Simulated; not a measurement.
# ZrPb3: candidate structures, part 3 of 4

Aim: relax 2 candidate structures of ZrPb3 by the same steps and rank them by energy.

DFT PBE, scalar-relativistic, plane waves, PAW. The steps go on from the part before.

## (7) Rough relaxation on the coarse mesh (candidate B)

Contents of input.yaml:

```yaml
crystal:
  lattice:
    - [4.9943941604, 0.0, 0.0]
    - [-2.4971970802, 4.3252722195, 0.0]
    - [0.0, 0.0, 5.2710647627]
  atoms:
    - { symbol: Zr, position: [0.0, 0.0, 0.0] }
    - { symbol: Pb, position: [0.0, 0.0, 0.5] }
    - { symbol: Pb, position: [0.3333333333, 0.6666666667, 0.0] }
    - { symbol: Pb, position: [0.6666666667, 0.3333333333, 0.0] }
basis:
  ecutwfc: 420
kpoints:
  mp_grid: { grid: [6, 6, 4] }
hamiltonian:
  xc: pbe
scf:
  occupations: { method: gaussian, width: 0.1 }
  lower_state_search: "off"
output:
  forces: true
  stress: true
  eigenvalues: true
relax:
  adjacent_minimum: "off"
  f_tol: 0.04
  max_steps: 70
  cell: { stress_tol: 0.4 }
```

On the command line:

```sh
$ dft run input.yaml --threads 1 --pin off --max-ram 2560MiB --backend cpu --events-out ev --progress --plain --runs-dir out
```

The program printed:

```text
Warning: RAYON_NUM_THREADS=1 ignored (pool sized by the plan → 1); use --threads N
Engine: dft, x86_64-unknown-linux-gnu
Pseudopotentials: kind: paw
Pseudopotential: Zr, paw, valence charge 12, recommended cutoff 420 eV (normal), Zr.paw
Pseudopotential: Pb, paw, valence charge 14, recommended cutoff 420 eV (normal), Pb.paw
Functional definition: PBE
  parameter kappa = 0.804
  parameter beta = 0.06672455060314922
  exchange = pbe_x(kappa = kappa, mu = beta*pi^2/3)
  correlation = pbe_c(beta = beta)
Crystal: 4 atoms, lattice volume = 113.866 Å³
Basis set: ecut = 420 eV, 2231 PW (Γ), exchange–correlation on 72×72×72 points (8 copies of the dense FFT grid, shifted against one another)
Bands: 33, of which v1, the nominal top of the filled ones, is band 27 counted from 1 (26 counted from 0)
Symmetry: 24 space group operations
Space group: P6/mmm (ITA 191), of the structure as read, at distance tolerance 4.8e-5 Å
k-points: 21 of 144
Non-local potential: Zr, projectors of the file, l = 0: 3, l = 1: 2, l = 2: 2, l = 3: 2
Non-local potential: Pb, projectors of the file, l = 0: 2, l = 1: 2, l = 2: 2, l = 3: 2
PAW form: soft (Blöchl's): semilocal exchange-correlation on the pseudo side does not see the compensation charge
PAW one-centre angular grid: Zr, 590 points (default); XC on 64 Gauss nodes
PAW one-centre angular grid: Pb, 590 points (default); XC on 64 Gauss nodes
Initial density: superposition of atomic densities (neutral atoms: chi_scale 0, normalization atom), corrected by the library's trained network
Initial wavefunctions: pseudopotential atomic-orbital guess
Functional: x = pbe(κ = 0.804, μ = 0.2195149727645171), c = pbe(β = 0.06672455060314922)
SCF iter   1: F=—  HF=-39899.729153 eV  |F-HF|=—  |Δ(HF+E_count)|=         —  Δρ=3.77e-3  dr2=4.27e-2  ethr=1.77e-3  ⟨swp⟩=8.1  Hψ=3463  notcnv=0  defer=1
preconditioner: auto → LDOS  [metal: Δε(μ)=0.057 eV  Ē_g=14.943 eV  σ=0.100 eV  W_gap=0.31  n_scr=22 (ndim 8)  ℏωp=23.6 eV  f_vac=0.054  D(μ)=5.23/eV (n_scr^D=52)  β→1.0]
SCF iter   2: F=—  HF=-39899.721955 eV  |F-HF|=—  |Δ(HF+E_count)|=   7.20e-3  Δρ=1.99e-3  dr2=6.73e-3  ethr=7.91e-5  ⟨swp⟩=2.5  Hψ=1225  notcnv=0  defer=5
SCF iter   3: F=—  HF=-39899.721684 eV  |F-HF|=—  |Δ(HF+E_count)|=   2.71e-4  Δρ=1.17e-3  dr2=2.57e-3  ethr=1.25e-5  ⟨swp⟩=2.0  Hψ=979  notcnv=0  defer=5
SCF iter   4: F=—  HF=-39899.721333 eV  |F-HF|=—  |Δ(HF+E_count)|=   3.52e-4  Δρ=5.17e-4  dr2=4.87e-4  ethr=4.75e-6  ⟨swp⟩=2.1  Hψ=1018  notcnv=0  defer=5
SCF iter   5: F=—  HF=-39899.721279 eV  |F-HF|=—  |Δ(HF+E_count)|=   5.42e-5  Δρ=1.49e-4  dr2=2.00e-5  ethr=9.02e-7  ⟨swp⟩=2.0  Hψ=968  notcnv=0  defer=5
SCF iter   6: F=—  HF=-39899.721292 eV  |F-HF|=—  |Δ(HF+E_count)|=   1.37e-5  Δρ=5.62e-5  dr2=4.94e-6  ethr=3.70e-8  ⟨swp⟩=2.0  Hψ=1237  notcnv=0  defer=5
SCF iter   7: F=—  HF=-39899.721293 eV  |F-HF|=—  |Δ(HF+E_count)|=   3.78e-7  Δρ=1.50e-5  dr2=1.80e-7  ethr=9.15e-9  ⟨swp⟩=3.0  Hψ=1245  notcnv=0  defer=5
SCF iter   8: F=-39899.721293 eV  HF=-39899.721293 eV  |F-HF|=8.72e-9  |Δ(HF+E_count)|=   1.09e-7  Δρ=3.46e-6  dr2=7.53e-9  ethr=1.85e-10  ⟨swp⟩=10.7  Hψ=3667  notcnv=0
SCF 1 converged in 8 iterations: F = -39899.721293 eV  dr2 = 7.53e-9
relax step   1: F+E_penalty+E_count = -39899.72129282 eV  Δ(F+E_penalty+E_count) = +0.000e0 eV  max|allowed force component| = 5.921e-16 eV/Å  Δτ_max = 0.0000 Å  P = +19.995 GPa  Ω = 113.866 Å³  (8 SCF iters, dr2 threshold 1.00e-7 eV, accepted)
Crystal: 4 atoms, lattice volume = 130.095 Å³
Basis set: ecut = 420 eV, 2545 PW (Γ), exchange–correlation on 72×72×72 points (8 copies of the dense FFT grid, shifted against one another)
Initial density: handed on by an earlier stage of this run
Initial wavefunctions: those handed on with the density
SCF iter   1: F=—  HF=-39901.411977 eV  |F-HF|=—  |Δ(HF+E_count)|=         —  Δρ=1.90e-2  dr2=1.86e0  ethr=3.10e-3  ⟨swp⟩=9.0  Hψ=3593  notcnv=0
preconditioner: auto → LDOS  [metal: Δε(μ)=0.089 eV  Ē_g=14.736 eV  σ=0.100 eV  W_gap=0.41  n_scr=22 (ndim 8)  ℏωp=22.1 eV  f_vac=0.096  D(μ)=2.40/eV (n_scr^D=20)  β→1.0]
SCF iter   2: F=—  HF=-39901.159204 eV  |F-HF|=—  |Δ(HF+E_count)|=   2.53e-1  Δρ=1.14e-2  dr2=4.25e-1  ethr=3.10e-3  ⟨swp⟩=2.6  Hψ=1067  notcnv=0  defer=24
SCF iter   3: F=—  HF=-39901.093445 eV  |F-HF|=—  |Δ(HF+E_count)|=   6.58e-2  Δρ=3.82e-3  dr2=5.54e-2  ethr=7.86e-4  ⟨swp⟩=2.6  Hψ=1011  notcnv=0  defer=23
SCF iter   4: F=—  HF=-39901.085132 eV  |F-HF|=—  |Δ(HF+E_count)|=   8.31e-3  Δρ=1.03e-3  dr2=2.48e-3  ethr=1.03e-4  ⟨swp⟩=1.6  Hψ=858  notcnv=0  defer=24
SCF iter   5: F=—  HF=-39901.084855 eV  |F-HF|=—  |Δ(HF+E_count)|=   2.76e-4  Δρ=2.73e-4  dr2=8.87e-5  ethr=4.60e-6  ⟨swp⟩=2.6  Hψ=1124  notcnv=0  defer=24
SCF iter   6: F=—  HF=-39901.084856 eV  |F-HF|=—  |Δ(HF+E_count)|=   6.60e-7  Δρ=9.33e-5  dr2=1.25e-5  ethr=1.64e-7  ⟨swp⟩=2.0  Hψ=1008  notcnv=0  defer=24
SCF iter   7: F=—  HF=-39901.084859 eV  |F-HF|=—  |Δ(HF+E_count)|=   3.35e-6  Δρ=2.73e-5  dr2=6.90e-7  ethr=2.31e-8  ⟨swp⟩=2.0  Hψ=1180  notcnv=0  defer=24
SCF iter   8: F=-39901.084860 eV  HF=-39901.084860 eV  |F-HF|=1.21e-8  |Δ(HF+E_count)|=   6.18e-7  Δρ=4.94e-6  dr2=2.20e-8  ethr=7.41e-10  ⟨swp⟩=11.1  Hψ=3330  notcnv=0
SCF 2 converged in 8 iterations: F = -39901.084860 eV  dr2 = 2.20e-8
relax step   2: F+E_penalty+E_count = -39901.08485998 eV  Δ(F+E_penalty+E_count) = -1.364e0 eV  max|allowed force component| = 2.961e-16 eV/Å  Δτ_max = 0.0000 Å  P = +7.891 GPa  Ω = 130.095 Å³  energy of the carried Pulay correction = -2.204e-3 eV  (8 SCF iters, dr2 threshold 4.00e-7 eV, accepted)
Crystal: 4 atoms, lattice volume = 143.374 Å³
Basis set: ecut = 420 eV, 2773 PW (Γ), exchange–correlation on 72×72×72 points (8 copies of the dense FFT grid, shifted against one another)
iter 1 solved again at ethr=1.45e-3 eV; its pass at ethr=3.10e-3 eV (dr2=7.83e-1 eV) is discarded
SCF iter   1: F=—  HF=-39901.604371 eV  |F-HF|=—  |Δ(HF+E_count)|=         —  Δρ=1.14e-2  dr2=7.83e-1  ethr=1.45e-3  ⟨swp⟩=1.0  Hψ=4296  notcnv=0
preconditioner: auto → LDOS  [insulator: Δε(μ)=0.127 eV  Ē_g=14.323 eV  σ=0.100 eV  W_gap=0.52  n_scr=22 (ndim 8)  ℏωp=21.0 eV  f_vac=0.107  D(μ)=2.62/eV (n_scr^D=20)  ε∞_Penn≈3.2  β→1.0]
SCF iter   2: F=—  HF=-39901.514607 eV  |F-HF|=—  |Δ(HF+E_count)|=   8.98e-2  Δρ=7.01e-3  dr2=2.00e-1  ethr=1.45e-3  ⟨swp⟩=2.7  Hψ=980  notcnv=0
SCF iter   3: F=—  HF=-39901.481561 eV  |F-HF|=—  |Δ(HF+E_count)|=   3.30e-2  Δρ=1.64e-3  dr2=1.11e-2  ethr=3.71e-4  ⟨swp⟩=2.0  Hψ=1016  notcnv=0  defer=20
SCF iter   4: F=—  HF=-39901.479906 eV  |F-HF|=—  |Δ(HF+E_count)|=   1.66e-3  Δρ=4.91e-4  dr2=6.07e-4  ethr=2.05e-5  ⟨swp⟩=1.9  Hψ=774  notcnv=0  defer=20
SCF iter   5: F=—  HF=-39901.479851 eV  |F-HF|=—  |Δ(HF+E_count)|=   5.53e-5  Δρ=1.38e-4  dr2=2.96e-5  ethr=1.12e-6  ⟨swp⟩=2.3  Hψ=963  notcnv=0  defer=20
SCF iter   6: F=—  HF=-39901.479859 eV  |F-HF|=—  |Δ(HF+E_count)|=   8.75e-6  Δρ=4.59e-5  dr2=2.71e-6  ethr=5.48e-8  ⟨swp⟩=2.2  Hψ=1139  notcnv=0  defer=19
SCF iter   7: F=-39901.479860 eV  HF=-39901.479860 eV  |F-HF|=1.31e-7  |Δ(HF+E_count)|=   6.85e-7  Δρ=1.31e-5  dr2=1.38e-7  ethr=7.41e-10  ⟨swp⟩=10.1  Hψ=3289  notcnv=0
SCF 3 converged in 7 iterations: F = -39901.479860 eV  dr2 = 1.38e-7
relax step   3: F+E_penalty+E_count = -39901.47986024 eV  Δ(F+E_penalty+E_count) = -3.950e-1 eV  max|allowed force component| = 9.252e-17 eV/Å  Δτ_max = 0.0000 Å  P = +2.091 GPa  Ω = 143.374 Å³  energy of the carried Pulay correction = -3.803e-3 eV  (7 SCF iters, dr2 threshold 4.00e-7 eV, accepted)
Crystal: 4 atoms, lattice volume = 151.239 Å³
Basis set: ecut = 420 eV, 3001 PW (Γ), exchange–correlation on 72×72×72 points (8 copies of the dense FFT grid, shifted against one another)
iter 1 solved again at ethr=4.17e-4 eV; its pass at ethr=3.10e-3 eV (dr2=2.25e-1 eV) is discarded
SCF iter   1: F=—  HF=-39901.554458 eV  |F-HF|=—  |Δ(HF+E_count)|=         —  Δρ=5.91e-3  dr2=2.27e-1  ethr=4.17e-4  ⟨swp⟩=1.0  Hψ=3874  notcnv=0
preconditioner: auto → LDOS  [metal: Δε(μ)=0.023 eV  Ē_g=14.111 eV  σ=0.100 eV  W_gap=0.13  n_scr=28 (ndim 8)  ℏωp=20.5 eV  f_vac=0.110  D(μ)=3.44/eV (n_scr^D=20)  β→1.0]
SCF iter   2: F=—  HF=-39901.524096 eV  |F-HF|=—  |Δ(HF+E_count)|=   3.04e-2  Δρ=2.57e-3  dr2=1.81e-2  ethr=4.17e-4  ⟨swp⟩=2.0  Hψ=931  notcnv=0
SCF iter   3: F=—  HF=-39901.521438 eV  |F-HF|=—  |Δ(HF+E_count)|=   2.66e-3  Δρ=8.26e-4  dr2=2.93e-3  ethr=3.35e-5  ⟨swp⟩=2.0  Hψ=1247  notcnv=0
SCF iter   4: F=—  HF=-39901.521020 eV  |F-HF|=—  |Δ(HF+E_count)|=   4.18e-4  Δρ=2.57e-4  dr2=2.84e-4  ethr=5.43e-6  ⟨swp⟩=2.0  Hψ=769  notcnv=0
SCF iter   5: F=—  HF=-39901.520997 eV  |F-HF|=—  |Δ(HF+E_count)|=   2.25e-5  Δρ=6.93e-5  dr2=1.08e-5  ethr=5.25e-7  ⟨swp⟩=2.0  Hψ=774  notcnv=0
SCF iter   6: F=—  HF=-39901.520996 eV  |F-HF|=—  |Δ(HF+E_count)|=   8.31e-7  Δρ=1.98e-5  dr2=5.80e-7  ethr=2.00e-8  ⟨swp⟩=2.0  Hψ=1001  notcnv=0
SCF iter   7: F=-39901.520997 eV  HF=-39901.520997 eV  |F-HF|=3.05e-8  |Δ(HF+E_count)|=   1.50e-7  Δρ=5.73e-6  dr2=2.78e-8  ethr=7.41e-10  ⟨swp⟩=6.7  Hψ=3041  notcnv=0
SCF 4 converged in 7 iterations: F = -39901.520997 eV  dr2 = 2.78e-8
relax step   4: F+E_penalty+E_count = -39901.52099660 eV  Δ(F+E_penalty+E_count) = -4.114e-2 eV  max|allowed force component| = 5.089e-16 eV/Å  Δτ_max = 0.0000 Å  P = -0.274 GPa  Ω = 151.239 Å³  energy of the carried Pulay correction = -4.674e-3 eV  (7 SCF iters, dr2 threshold 4.00e-7 eV, accepted)
Crystal: 4 atoms, lattice volume = 150.227 Å³
Basis set: ecut = 420 eV, 2953 PW (Γ), exchange–correlation on 72×72×72 points (8 copies of the dense FFT grid, shifted against one another)
iter 1 solved again at ethr=6.66e-6 eV; its pass at ethr=3.10e-3 eV (dr2=3.59e-3 eV) is discarded
SCF iter   1: F=—  HF=-39901.523051 eV  |F-HF|=—  |Δ(HF+E_count)|=         —  Δρ=7.99e-4  dr2=3.86e-3  ethr=6.66e-6  ⟨swp⟩=3.0  Hψ=3736  notcnv=0
preconditioner: auto → LDOS  [insulator: Δε(μ)=0.099 eV  Ē_g=14.028 eV  σ=0.100 eV  W_gap=0.51  n_scr=28 (ndim 8)  ℏωp=20.5 eV  f_vac=0.104  D(μ)=4.19/eV (n_scr^D=22)  ε∞_Penn≈3.1  β→1.0]
SCF iter   2: F=—  HF=-39901.522519 eV  |F-HF|=—  |Δ(HF+E_count)|=   5.32e-4  Δρ=2.87e-4  dr2=1.84e-4  ethr=6.66e-6  ⟨swp⟩=2.0  Hψ=805  notcnv=0
SCF iter   3: F=—  HF=-39901.522495 eV  |F-HF|=—  |Δ(HF+E_count)|=   2.44e-5  Δρ=1.46e-4  dr2=8.62e-5  ethr=3.40e-7  ⟨swp⟩=2.0  Hψ=1262  notcnv=0
SCF iter   4: F=—  HF=-39901.522483 eV  |F-HF|=—  |Δ(HF+E_count)|=   1.15e-5  Δρ=5.93e-5  dr2=1.63e-5  ethr=1.60e-7  ⟨swp⟩=2.0  Hψ=728  notcnv=0
SCF iter   5: F=—  HF=-39901.522481 eV  |F-HF|=—  |Δ(HF+E_count)|=   1.89e-6  Δρ=1.65e-5  dr2=7.97e-7  ethr=3.01e-8  ⟨swp⟩=2.0  Hψ=758  notcnv=0
SCF iter   6: F=-39901.522481 eV  HF=-39901.522481 eV  |F-HF|=3.65e-9  |Δ(HF+E_count)|=   9.37e-8  Δρ=3.82e-6  dr2=2.31e-8  ethr=7.41e-10  ⟨swp⟩=6.8  Hψ=2895  notcnv=0
SCF 5 converged in 6 iterations: F = -39901.522481 eV  dr2 = 2.31e-8
relax step   5: F+E_penalty+E_count = -39901.52248136 eV  Δ(F+E_penalty+E_count) = -1.485e-3 eV  max|allowed force component| = 6.476e-17 eV/Å  Δτ_max = 0.0000 Å  P = -0.002 GPa  Ω = 150.227 Å³  energy of the carried Pulay correction = -4.566e-3 eV  (6 SCF iters, dr2 threshold 4.00e-7 eV, accepted)
Basis set: ecut = 420 eV, 2953 PW (Γ), exchange–correlation on 80×80×80 points (8 copies of the dense FFT grid, shifted against one another)
Initial wavefunctions: pseudopotential atomic-orbital guess (no wavefunctions were taken with the density)
iter 1 solved again at ethr=1.50e-7 eV; its pass at ethr=3.10e-3 eV (dr2=8.12e-5 eV) is discarded
SCF iter   1: F=—  HF=-39901.528817 eV  |F-HF|=—  |Δ(HF+E_count)|=         —  Δρ=1.78e-4  dr2=6.25e-6  ethr=1.50e-7  ⟨swp⟩=3.7  Hψ=5040  notcnv=0
preconditioner: auto → LDOS  [insulator: Δε(μ)=0.110 eV  Ē_g=14.039 eV  σ=0.100 eV  W_gap=0.56  n_scr=28 (ndim 8)  ℏωp=20.5 eV  f_vac=0.106  D(μ)=4.08/eV (n_scr^D=22)  ε∞_Penn≈3.1  β→1.0]
SCF iter   2: F=—  HF=-39901.528985 eV  |F-HF|=—  |Δ(HF+E_count)|=   1.69e-4  Δρ=1.72e-5  dr2=3.55e-7  ethr=1.16e-8  ⟨swp⟩=2.0  Hψ=1265  notcnv=0
SCF iter   3: F=—  HF=-39901.528984 eV  |F-HF|=—  |Δ(HF+E_count)|=   1.82e-6  Δρ=7.09e-6  dr2=8.97e-8  ethr=6.58e-10  ⟨swp⟩=2.0  Hψ=1175  notcnv=0
SCF iter   4: F=—  HF=-39901.528984 eV  |F-HF|=—  |Δ(HF+E_count)|=   2.91e-8  Δρ=1.55e-6  dr2=4.99e-9  ethr=1.66e-10  ⟨swp⟩=2.0  Hψ=1160  notcnv=0
SCF iter   5: F=-39901.528984 eV  HF=-39901.528984 eV  |F-HF|=1.14e-9  |Δ(HF+E_count)|=  2.91e-10  Δρ=7.58e-7  dr2=1.62e-9  ethr=4.74e-12  ⟨swp⟩=6.4  Hψ=3019  notcnv=0
SCF 6 converged in 5 iterations: F = -39901.528984 eV  dr2 = 1.62e-9
relax step   6: F+E_penalty+E_count = -39901.52898363 eV  Δ(F+E_penalty+E_count) = -6.502e-3 eV  max|allowed force component| = 1.850e-16 eV/Å  Δτ_max = 0.0000 Å  P = +0.070 GPa  Ω = 150.227 Å³  stress off target by 9.66e-2 GPa  SCF on the basis re-selected at this cell (its energy is not comparable with the rows above)  (5 SCF iters)
basis re-selected at this cell: Δ(F+E_penalty+E_count) = -6.502e-3 eV, ΔP = +0.072 GPa vs the last step (what re-selecting the basis moved, of the pressure what is left beyond the Pulay correction that the steps carried, after the strain that the cell walked since its last selection, with what the two solves' SCF thresholds leave and, on support functions, any second-order correction that the steps lacked; it is no measure of the basis error at this ecutwfc). The dense FFT grid was sized anew with the basis: this SCF ran on 40×40×40 points, the steps before it on 36×36×36, so part of this shift can come from that change (see relax.cell in the input reference). This SCF's stress stands 9.66e-2 GPa from its target on what of the cell is left free (relax.cell.stress_tol is 4.00e-1 GPa) and its largest allowed force component is 1.85e-16 eV/Å (relax.f_tol is 4.00e-2 eV/Å): within both
SCF converged after 5 iterations
Free energy (F): -39901.528984 eV
Harris-Foulkes:  -39901.528984 eV  (|F-HF|=1.14e-9)
Internal energy: -39901.508598 eV  (E = F + TS)
E sigma→0 (E₀):  -39901.518791 eV
Entropy (-TS):   -0.020385 eV (-5.096 meV/atom)
Fermi energy:    7.692020 eV
--- Per-component energies (eV) ---
  E_band       = -410.857933
  E_kinetic    = 1200.493165
  E_local      = -5102.892568  (includes V_loc(G=0)·N_el)
  E_nonlocal   = 1129.962482
  E_hartree    = 2019.389170
  E_xc         = -820.363314
  E_vxc        = -583.967880  (∫ρ·V_xc dr)
  E_paw        = -34175.892372  (= ΣΔE_a)
  E_vpaw       = -1093.231042  (= ΣTr[D̂ρ^β])
  E_aug_tail   = 0.000162  (compensation charges beyond the density's cutoff)
  E_ewald      = -4152.205323
  E_smearing   = -0.020385  (= −TS)
  E_closure    = -0.000000  (closes the sum)
  Σ components = -39901.528984   (vs F -39901.528984, Δ=0.00e0)
--- Forces (eV/Å), atoms counted from 1 ---
  atom   1  Zr     0.00000000     0.00000000     0.00000000
  atom   2  Pb    -0.00000000     0.00000000     0.00000000
  atom   3  Pb     0.00000000     0.00000000    -0.00000000
  atom   4  Pb    -0.00000000    -0.00000000     0.00000000
  max |Σ_I F_I| component: 7.40e-17 eV/Å
--- Stress (GPa, compression-positive) ---
        0.096566       0.000000      -0.000000
        0.000000       0.096566      -0.000000
       -0.000000      -0.000000       0.017966
  P = ⅓ Tr σ = 0.0704 GPa (0.704 kbar)
--- Band table (eV; the first three rows and the last of 21) ---
  k-point 0: bands = ["-41.3464", "-19.4587", "-19.4587", "-19.3251", "-9.2744", "-9.1500", "-9.1500", "-9.1479", "-9.1479", "-9.0198", "-9.0198", "-9.0121", "-8.9836", "-8.9836", "-8.9829", "-8.9554", "-8.9554", "-8.8837", "-8.8837", "-2.5533", "-0.2715", "1.8190", "5.1317", "5.1317", "5.7840", "7.7768", "7.7768", "8.6049", "8.6049", "10.1800", "10.4695", "10.8731", "11.0935"]
  k-point 1: bands = ["-41.3462", "-19.4590", "-19.4590", "-19.3379", "-9.2739", "-9.1515", "-9.1515", "-9.1479", "-9.1479", "-9.0165", "-9.0165", "-9.0116", "-8.9853", "-8.9853", "-8.9539", "-8.9539", "-8.9380", "-8.8815", "-8.8815", "-2.4626", "-0.2671", "1.8335", "5.1482", "5.1482", "5.6971", "7.4167", "7.4167", "8.0648", "8.9569", "8.9569", "10.4910", "10.9308", "11.1897"]
  k-point 2: bands = ["-41.3460", "-19.4593", "-19.4593", "-19.3506", "-9.2733", "-9.1531", "-9.1531", "-9.1479", "-9.1479", "-9.0130", "-9.0130", "-9.0111", "-8.9872", "-8.9872", "-8.9524", "-8.9524", "-8.8932", "-8.8793", "-8.8793", "-2.3657", "-0.2632", "1.8483", "5.1650", "5.1650", "5.7999", "6.7773", "7.1803", "7.1803", "9.1846", "9.1846", "10.1845", "10.9559", "11.2790"]
  k-point 20: bands = ["-41.3459", "-19.4603", "-19.4603", "-19.3507", "-9.3161", "-9.2417", "-9.2417", "-9.1698", "-9.0839", "-9.0839", "-8.9923", "-8.9694", "-8.9694", "-8.9538", "-8.9538", "-8.8922", "-8.8838", "-8.8838", "-8.8179", "-0.7195", "-0.7195", "-0.0604", "3.8033", "5.7259", "5.7259", "6.2134", "7.6264", "7.6264", "9.7149", "9.7149", "10.9592", "10.9592", "11.0487"]
--- Relaxed structure (5 steps of the walk, 5 accepted, 1 SCFs on fresh bases) ---
  F+E_penalty+E_count = -39901.52898363 eV   max|allowed force component| = 1.850e-16 eV/Å   (the final SCF, on the basis selected at the relaxed cell)
  cell:  # Å, volume = 150.2271 Å³
    - [5.507548886399606, 2.116835707115045e-33, 0.0]
    - [-2.753774443199803, 4.769677248206754, 0.0]
    - [0.0, 0.0, 5.718746930164241]
  atoms:
    - { symbol: Zr, position: [1.8417794983770228e-35, 8.905473906231477e-35, 0.0] }
    - { symbol: Pb, position: [1.9126217291986194e-34, -8.905473906231477e-35, 0.5000000000000001] }
    - { symbol: Pb, position: [0.33333333333333337, 0.6666666666666669, 0.0] }
    - { symbol: Pb, position: [0.6666666666666667, 0.33333333333333337, 0.0] }
```

Run time: 34 s. Hardware: 1 thread of Intel Xeon Platinum 8375C at 2.90GHz (Ice Lake), shared host; peak memory 0.5 GiB.

Relaxation path:

```csv
step,energy from step 1 (eV/cell),largest force component (eV/Å),pressure (GPa),volume (Å³)
1,0.0000,0.0000,20.00,113.87
2,-1.3636,0.0000,7.89,130.09
3,-1.7586,0.0000,2.09,143.37
4,-1.7997,0.0000,-0.27,151.24
5,-1.8012,0.0000,0.00,150.23
6,-1.8077,0.0000,0.07,150.23
```

Step 1 is the start. Step 6 repeats the geometry before it on a plane-wave basis chosen anew for that cell, so its energy need not be comparable with the rows above.

|  | before | after | change |
| --- | --- | --- | --- |
| a (Å) | 4.994 | 5.508 | +10.3 % |
| b (Å) | 4.994 | 5.508 | +10.3 % |
| c (Å) | 5.271 | 5.719 | +8.5 % |
| volume (Å³/atom) | 28.47 | 37.56 | +31.9 % |
| shortest distance (Å) | 2.636 | 2.859 | +8.5 % |
| space group (0.01 Å) | P6/mmm | P6/mmm | same |

The run keeps the 24 symmetry operations of the start, so it could not have lowered the symmetry.

(Continued in part 4 of 4.)
